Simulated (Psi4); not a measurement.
# U-r2SCAN/def2-SVP run of SiCl3O (SMILES [O][Si](Cl)(Cl)Cl)

What is the energy change on altering one bond length of SiCl3O at U-r2SCAN/def2-SVP? 

The results are computed with Psi4 1.11.

28 further runs of the same task are left out: 27 that didn't finish, 1 set aside as unsound or not needed.

### Step 1. The system as given

SiCl3O has 5 atoms, charge 0, and is taken as a doublet. SMILES: `[O][Si](Cl)(Cl)Cl`. The shape is that of a PBE0-D4/def2-TZVP optimisation.

Bond lengths: O1–Si2 1.645 Å, Si2–Cl3 2.018 Å, Si2–Cl4 2.020 Å, Si2–Cl5 2.018 Å. Angles: O1–Si2–Cl3 111.8°, O1–Si2–Cl4 100.7°, O1–Si2–Cl5 111.8°, Cl3–Si2–Cl4 111.9°, Cl3–Si2–Cl5 108.6°, Cl4–Si2–Cl5 111.9°.

### Step 2. A single-point energy at U-r2SCAN/def2-SVP

Input file calc.dat:

```
memory 2200 MB

molecule {
  0 2
  O      0.815000    -1.070800     1.039300
  Si     0.038600    -0.018800     0.041000
  Cl    -1.536500     0.855600     0.950500
  Cl    -0.542800    -1.265500    -1.438700
  Cl     1.275600     1.425900    -0.633600
  symmetry c1
  no_reorient
  no_com
}

set {
  reference uks
  puream true
  e_convergence 1e-09
  d_convergence 1e-08
  scf_type pk
  dft_radial_points 99
  dft_spherical_points 590
  maxiter 100
}

energy_value, wavefunction = energy("r2scan/def2-SVP", return_wfn=True)
oeprop(wavefunction, "MAYER_INDICES", "QUADRUPOLE", "DIPOLE")
```

Command:

```
psi4 -i calc.dat -o calc.out -n 1
```

calc.out:

```text
[...]
  Running in c1 symmetry.
[...]
  Nuclear repulsion =  433.997072395605301
[...]
  Multiplicity = 2
[...]
  Nalpha       = 37
  Nbeta        = 36
[...]
    Number of basis functions: 86
[...]
   @UKS iter   1: -1744.23474540637494    4.03410e-01   1.01956e-02 ADIIS/DIIS
[...]
   @UKS iter  20: -1744.69991509086185   -2.50111e-12   6.85758e-09 DIIS
[...]
   @S^2 Observed:                7.540559461E-01
[...]
    Orbital Energies [Eh]
    ---------------------
    Alpha Occupied:
       1A   -101.209291     2A   -101.198844     3A   -101.198789
       4A    -65.955468     5A    -19.043022     6A     -9.410974
       7A     -9.400947     8A     -9.400908     9A     -7.159534
      10A     -7.153862    11A     -7.152200    12A     -7.149340
      13A     -7.149302    14A     -7.143039    15A     -7.142997
      16A     -7.142361    17A     -7.142324    18A     -5.336929
      19A     -3.682932    20A     -3.682105    21A     -3.680982
      22A     -0.977775    23A     -0.847560    24A     -0.820451
      25A     -0.812653    26A     -0.516721    27A     -0.450768
      28A     -0.429847    29A     -0.412772    30A     -0.395120
      31A     -0.353179    32A     -0.350837    33A     -0.347790
      34A     -0.347092    35A     -0.329936    36A     -0.317263
[...]
  @UKS Final Energy: -1744.69991509086185
   => Energetics <=
    Nuclear Repulsion Energy =            433.9970723956053007
    One-Electron Energy =               -3274.3775081246731133
    Two-Electron Energy =                1209.8826373443898774
    DFT Exchange-Correlation Energy =    -114.2021167061838156
    Empirical Dispersion Energy =           0.0000000000000000
    VV10 Nonlocal Energy =                  0.0000000000000000
    Total Energy =                      -1744.6999150908618503
[...]
 Multipole Moments:
 ------------------------------------------------------------------------------------
     Multipole            Electronic (a.u.)      Nuclear  (a.u.)        Total (a.u.)
 ------------------------------------------------------------------------------------
 L = 1.  Multiply by 2.5417464519 to convert [e a0] to [Debye]
 Dipole X            :         12.2933312          -12.4769167           -0.1835855
 Dipole Y            :        -15.7402523           15.9538238            0.2135715
 Dipole Z            :         18.9921944          -19.2415694           -0.2493749
 Magnitude           :                                                    0.3761706
 L = 2.  Multiply by 1.3450342976 to convert [e a0^2] to [Debye ang]
 Quadrupole XX       :       -320.0928256          279.0401135          -41.0527121
 Quadrupole XY       :        -46.5851374           47.3451031            0.7599657
[...]
```

Wall time 90 s (1 thread of AMD EPYC 7R43 (Zen 3), shared host); peak memory 0.91 GiB.

### Step 3. The distorted shape: energy and gradient at U-r2SCAN/def2-SVP

Input file input.inp:

```
memory 2200 mb

molecule m {
  0 2
  O     -0.174576    -2.226532     1.578967
  Si    -0.950976    -1.174532     0.580667
  Cl    -2.526076    -0.300132     1.490167
  Cl    -1.532376    -2.421232    -0.899033
  Cl     1.275600     1.425900    -0.633600
  symmetry c1
  no_reorient
  no_com
}

set basis def2-SVP
set reference uks
set puream true
set e_convergence 1e-09
set d_convergence 1e-08
set scf_type pk
set dft_radial_points 99
set dft_spherical_points 590
set maxiter 100

E, wfn = gradient('r2scan', return_wfn=True)
oeprop(wfn, 'WIBERG_LOWDIN_INDICES', 'QUADRUPOLE', 'DIPOLE')
print_variables()
```

Command:

```
psi4 input.inp input.out -n 1
```

input.out:

```text
[...]
  Running in c1 symmetry.
[...]
  Nuclear repulsion =  370.894283541176605
[...]
  Multiplicity = 2
[...]
  Nalpha       = 37
  Nbeta        = 36
[...]
    Number of basis functions: 86
[...]
   @UKS iter   1: -1744.20928670287140    2.36171e-03   9.88598e-03 ADIIS/DIIS
[...]
   @UKS iter  67: -1744.56962106659512    9.09495e-13   5.52573e-09 DIIS
[...]
   @S^2 Observed:                8.294155552E-01
[...]
  @UKS Final Energy: -1744.56962106659512
   => Energetics <=
    Nuclear Repulsion Energy =            370.8942835411766055
    One-Electron Energy =               -3148.2633231976406023
    Two-Electron Energy =                1146.8249711198636760
    DFT Exchange-Correlation Energy =    -114.0255525299949255
    Empirical Dispersion Energy =           0.0000000000000000
    VV10 Nonlocal Energy =                  0.0000000000000000
    Total Energy =                      -1744.5696210665951185
[...]
  -Total Gradient:
     Atom            X                  Y                   Z
    ------   -----------------  -----------------  -----------------
       1        0.003048410782    -0.045835980459     0.025571782773
       2       -0.018745577118     0.060358180320    -0.047372404415
       3        0.001430574015    -0.016433838757     0.006232879184
       4        0.003395405204    -0.009479809870     0.020568220536
       5        0.010101453179     0.011007028813    -0.005011578527
[...]
 Multipole Moments:
 ------------------------------------------------------------------------------------
     Multipole            Electronic (a.u.)      Nuclear  (a.u.)        Total (a.u.)
 ------------------------------------------------------------------------------------
 L = 1.  Multiply by 2.5417464519 to convert [e a0] to [Debye]
 Dipole X            :        116.3040924         -117.1984635           -0.8943711
 Dipole Y            :        106.5344462         -106.3511256            0.1833205
 Dipole Z            :        -38.2320867           37.8685091           -0.3635777
 Magnitude           :                                                    0.9826977
 L = 2.  Multiply by 1.3450342976 to convert [e a0^2] to [Debye ang]
 Quadrupole XX       :       -714.3224049          674.8007127          -39.5216922
 Quadrupole XY       :       -447.9271885          448.6348112            0.7076226
[...]
```

Run time: 4.2 min. Hardware: 1 thread of AMD EPYC 7R43 (Zen 3), shared host; peak memory 1.4 GiB.

### Step 4. What came out

Level: U-r2SCAN/def2-SVP.

| quantity | value |
| --- | --- |
| first shape: total energy | -1744.69992 Eh |
| first shape: dipole moment | 0.96 D |
| first shape: HOMO energy (highest over α and β) | -8.17 eV |
| first shape: LUMO energy (lowest over α and β) | -6.51 eV |
| first shape: ⟨S²⟩ | 0.754 |
| distorted shape: total energy | -1744.56962 Eh |
| distorted shape: dipole moment | 2.50 D |
| distorted shape: HOMO energy (highest over α and β) | -7.27 eV |
| distorted shape: LUMO energy (lowest over α and β) | -7.11 eV |
| distorted shape: ⟨S²⟩ | 0.829 |
| distorted shape: largest force on an atom | 4.062 eV/Å |
| energy change with the Si2–Cl5 bond stretched from 2.018 to 3.632 Å | 3.545 eV |

With the Si2–Cl5 bond stretched from 2.018 to 3.632 Å the energy rises by 3.55 eV (82 kcal/mol). The first shape isn't relaxed at this level, so the change isn't measured from a minimum.
